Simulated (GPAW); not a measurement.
# MoSe (P3m1) in GPAW: single point with PBE

Aim: the single point of MoSe with PBE.

Everything below comes from runs of GPAW 26.7.0. Logs are shortened: lines on timing, memory, paths and dates and some standing lists are left out, and cuts for length are marked. The log counts tension as positive stress, the text compression.

### 1 The structure

The structure is trigonal, space group P3m1 (No. 156). The conventional cell has a = 3.471 Å, b = 3.471 Å, c = 4.373 Å, α = 90.00°, β = 90.00°, γ = 120.00°. Around Mo (site symmetry 3m) lie 3 Se at 2.04 Å. Se (site symmetry 3m) has 3 Mo at 2.04 Å as nearest neighbours.

The cell was built by a generator and needn't be a form met in nature.

### 2 Single point, PBE

run.py reads:

```python
from ase.dft.bandgap import bandgap
from ase.io import read, write
from ase.units import GPa
from gpaw import GPAW, PW

atoms = read('POSCAR')

calc = GPAW(mode=PW(450),
            xc='PBE',
            kpts={'size': (7, 7, 5), 'gamma': True},
            occupations={'name': 'fermi-dirac', 'width': 0.05},
            nbands=20,
            maxiter=120,
            txt='gpaw.txt')
atoms.calc = calc
energy = atoms.get_potential_energy()
forces = atoms.get_forces()
stress = atoms.get_stress()
calc.write('gs.gpw')
write('result.traj', atoms)
print(f'Energy: {energy:.6f} eV')
print('Forces (eV/A):')
print(forces.round(4))
print('Stress (GPa):', (stress / GPa).round(3))
print('Fermi level:', round(calc.get_fermi_level(), 4), 'eV')
print(f'Gap: {bandgap(calc)[0]:.4f} eV, direct: {bandgap(calc, direct=True)[0]:.4f} eV')
```

POSCAR reads:

```
MoSe
1.0
    3.4706685925      0.0000000000      0.0000000000
   -1.7353342963      3.0056871692      0.0000000000
    0.0000000000      0.0000000000      4.3727953400
Mo Se
1 1
Direct
    0.6666666700      0.3333333300      0.0254445500
    0.3333333367      0.6666666633      0.1184304700
```

Potentials or basis: GPAW PAW data sets (gpaw-data 1.2.1), pw.

Run with:

```
OMP_NUM_THREADS=1 python run.py
```

gpaw.txt:

```text
__  _  _
 | _ |_)|_||  |
 |__||  | ||/\| - 26.7.0

Input parameters:
  mode=PW(ecut=450.00000000000006),
  kpts=MonkhorstPack(size=(7, 7, 5), gamma=True),
  maxiter=120,
  nbands=20,
  occupations=Occupations(name='fermi-dirac', width=0.05),
  xc=XC(name='PBE')

Diagonalizing LCAO Hamiltonian
Converting LCAO to pw mode

        Se

           Mo

Atoms  # Å, Bohr magnetons
|   | symbol |        x |        y |        z |    initial magnetic moments |
|---|--------|----------|----------|----------|-----------------------------|
| 0 |     Mo | 1.735334 | 1.001896 | 0.111264 | ( 0.0000,  0.0000,  0.0000) |
| 1 |     Se | 0.000000 | 2.003791 | 0.517872 | ( 0.0000,  0.0000,  0.0000) |

Unit cell  # Å
| periodic |         x |        y |        z |  lengths |     angles |
|----------|-----------|----------|----------|----------|------------|
|      yes |  3.470669 | 0.000000 | 0.000000 | 3.470669 |  90.000000 |
|      yes | -1.735334 | 3.005687 | 0.000000 | 3.470669 |  90.000000 |
|      yes |  0.000000 | 0.000000 | 4.372795 | 4.372795 | 120.000000 |

Number of symmetries: 6
Symmetry operations  # r_c * U_cc + t_c -> r_c
|   | kind |            matrix            |
|---|------|------------------------------|
| 0 |  σ   |  1, 1, 0,  0,-1, 0,  0, 0, 1 |
| 1 |  E   |  1, 0, 0,  0, 1, 0,  0, 0, 1 |
| 2 |  C3  |  0, 1, 0, -1,-1, 0,  0, 0, 1 |
| 3 |  σ   |  0,-1, 0, -1, 0, 0,  0, 0, 1 |
| 4 |  σ   | -1, 0, 0,  1, 1, 0,  0, 0, 1 |
| 5 |  C3  | -1,-1, 0,  1, 0, 0,  0, 0, 1 |

BZ-sampling:
  Number of BZ points: 245
  Number of IBZ points: 32

  Monkhorst-Pack size: [7, 7, 5]
  Monkhorst-Pack shift: [0, 0, 0]

K-points  # in reciprocal-cell coordinates
|     |                                coordinates |     weight |
|-----|--------------------------------------------|------------|
|   0 | (  0.00000000,   0.00000000,   0.00000000) | 0.00408163 |
|   1 | (  0.00000000,   0.00000000,   0.20000000) | 0.00816327 |
|   2 | (  0.00000000,   0.00000000,   0.40000000) | 0.00816327 |
|   3 | (  0.14285714,   0.00000000,  -0.40000000) | 0.02448980 |
|   4 | (  0.14285714,   0.00000000,  -0.20000000) | 0.02448980 |
|   5 | (  0.14285714,   0.00000000,   0.00000000) | 0.02448980 |
|   6 | (  0.14285714,   0.00000000,   0.20000000) | 0.02448980 |
|   7 | (  0.14285714,   0.00000000,   0.40000000) | 0.02448980 |
|   8 | (  0.28571429,  -0.14285714,   0.00000000) | 0.02448980 |
|   9 | (  0.28571429,  -0.14285714,   0.20000000) | 0.04897959 |
| ... |                                            |            |
|  31 | (  0.42857143,   0.42857143,   0.40000000) | 0.04897959 |

Plane wave coefficients: 1002
Cutoff: 450.00000000000006 eV

Spin-components: 1 (collinear spins)
Bands:           20
Projectors:      11
Spin-degeneracy: 2
Datatype:        complex128

Parallelization:
  kpt:    1
  domain: 1
  band:   1

Density:
  Valence electrons: 20.0
  Components: 1
  Grid points: [18 18 24]
  Charge: 0.0  # |e|

Potential:
  Grid points: [18 18 24]

species:
  Mo:
    name:    Molybdenum
    Z:       42.0
    valence: 14
    core:    28
    charge:  0.0  # [|e|]
    compensation charges:
      type: gauss
      rc: 0.38  # [Å]
      lmax: 2
    cutoffs:
      filter: 2.16  # [Å]
      core: 1.42  # [Å]
    projectors
    | kind |    occ | energy [eV] | rcut [Å] |
    |------|--------|-------------|----------|
    |   4s |  2.000 |     -64.307 |    1.238 |
    |   5s |  1.000 |      -4.084 |    1.238 |
    |   4p |  6.000 |     -38.491 |    1.296 |
    |   5p |  0.000 |      -1.044 |    1.296 |
    |   4d |  5.000 |      -3.754 |    1.296 |
    |    d |        |      23.458 |    1.296 |

    Using partial waves for Mo as LCAO basis

  Se:
    name:    Selenium
    Z:       34.0
    valence: 6
    core:    28
    charge:  0.0  # [|e|]
    compensation charges:
      type: gauss
      rc: 0.27  # [Å]
      lmax: 2
    cutoffs:
      filter: 1.77  # [Å]
      core: 2.67  # [Å]
    projectors
    | kind |    occ | energy [eV] | rcut [Å] |
    |------|--------|-------------|----------|
    |   4s |  2.000 |     -17.277 |    0.847 |
    |   4p |  4.000 |      -6.512 |    1.005 |
    |    s |        |       9.935 |    0.847 |
    |    p |        |      20.699 |    1.005 |
    |    d |        |       0.000 |    0.847 |

    Using partial waves for Se as LCAO basis

Reference energy: -176237.604762  # eV

eigensolver:
  PPCG
  Converge bands: occupied
  niter=2

density mixing:
  MSR1-Mixer
  Pratt-step length: 0.05
  Maximum mixing coefficient: 0.75
  Old densities: 10
  SVD Regularization: 0.005
  Good broyden scale: 1.0
  Trust region scale: 1.0
  Backstep threshold: 4.0
  History deletion threshold: 6.0
  Fourier metric: weight=20.0, sigma=0.015

occupation numbers:
  Fermi-Dirac:
    width: 0.0500  # eV

poisson solver:
  ecut: 3600.0000000000005  # eV

xc functional:
  name: PBE with 2 nearest neighbor stencil

convergence criteria:
- Maximum [total energy] change in last 3 cyles: 0.0005 eV / valence electron
- Maximum integral of absolute [dens]ity change: 0.0001 electrons / valence electron
- Maximum integral of absolute [eigenst]ate change: 4e-08 eV^2 / valence electron
maximum number of iterations: 120

SCF iterations
|iter     | |      energy | eigst |  dens |
|---------|-|-------------|-------|-------|
|iter:   1| |   -8.645101 | +0.54 |       |
|iter:   2| |   -8.551871 | -1.58 | -1.16 |
|iter:   3| |   -8.248596 | -1.52 | -1.21 |
|iter:   4| |   -8.255319 | -2.71 | -1.74 |
|iter:   5| |   -8.258677 | -3.33 | -2.15 |
|iter:   6| |   -8.258756c| -4.47 | -2.59 |
|iter:   7| |   -8.258945c| -4.95 | -2.95 |
|iter:   8| |   -8.258937c| -6.45 | -3.70 |
|iter:   9| |   -8.258937c| -7.34 | -4.21c|
|iter:  10| |   -8.258937c| -7.93c| -4.79c|

Converged in 10 steps
Energy contributions relative to reference atoms: (reference = -176237.604762)

Energy contributions:
  Kinetic:          79.741764
  Coulomb:         -66.463551
  Zero:             -0.786204
  External:          0.000000
  Xc:              -20.732245
  Entropy:          -0.037401
  Spinorbit:         0.000000
  ----------------------------
  Free energy:      -8.277637
  Extrapolated:     -8.258937

dipole moment: (0.620145, -0.358026, -20.274430)  # |e|*Ang

Fermi level: 7.029
Eigenvalues  # (at kpt = [0.000, 0.000, 0.000])
| band index |      eig [eV] | occ [0-2] |
|------------|---------------|-----------|
|          0 |       -53.106 |     2.000 |
|          1 |       -27.779 |     2.000 |
|          2 |       -27.779 |     2.000 |
|          3 |       -27.084 |     2.000 |
|          4 |        -8.358 |     2.000 |
|          5 |         0.628 |     2.000 |
[... 9 lines left out ...]
|         15 |        18.742 |     0.000 |
|         16 |        18.742 |     0.000 |
|        ... |               |           |
|         19 |        22.153 |     0.000 |

No gap
No difference between direct/indirect transitions

Forces  # eV/Ang
|        x |       y |        z |
|----------|---------|----------|
| -0.00000 | 0.00000 | -6.16538 |  # Mo   0
|  0.00000 | 0.00000 |  6.16502 |  # Se   1

Stress tensor  # eV/Ang^3
|         x |         y |         z |
|-----------|-----------|-----------|
| -0.631253 | -0.000000 | -0.000000 |
| -0.000000 | -0.631253 |  0.000000 |
| -0.000000 |  0.000000 | -0.011384 |

# Writing to gs.gpw (mode='')
```

It took 15 s on 1 thread of Arm Neoverse V1, shared host; peak memory 0.14 GiB.

What came out:

- Free energy: -8.2776 eV
- Pressure: 68.0 GPa
- Largest force: 6.165 eV/Å
- Band gap on the k mesh: none (metal or under the smearing width)

Forces in eV/Å, atoms in the order of the input:
```
Mo   0.000  0.000 -6.165
Se   0.000  0.000  6.165
```

Levels at points of the mesh, in eV from the Fermi level:
```
           k point  band 7  band 8  band 9  band 10  band 11  band 12  band 13  band 14
(0.00, 0.00, 0.00)   -6.40   -4.58   -0.75     0.09     0.09     4.48     7.17     8.28
```

Caveat: the cutoff is short for stress and forces, so pressures can be off by a GPa or more; the pressure on the cell as given is tens of GPa; this functional lacks dispersion, which binds the layers, so the pressure and a relaxed spacing across them are unreliable.
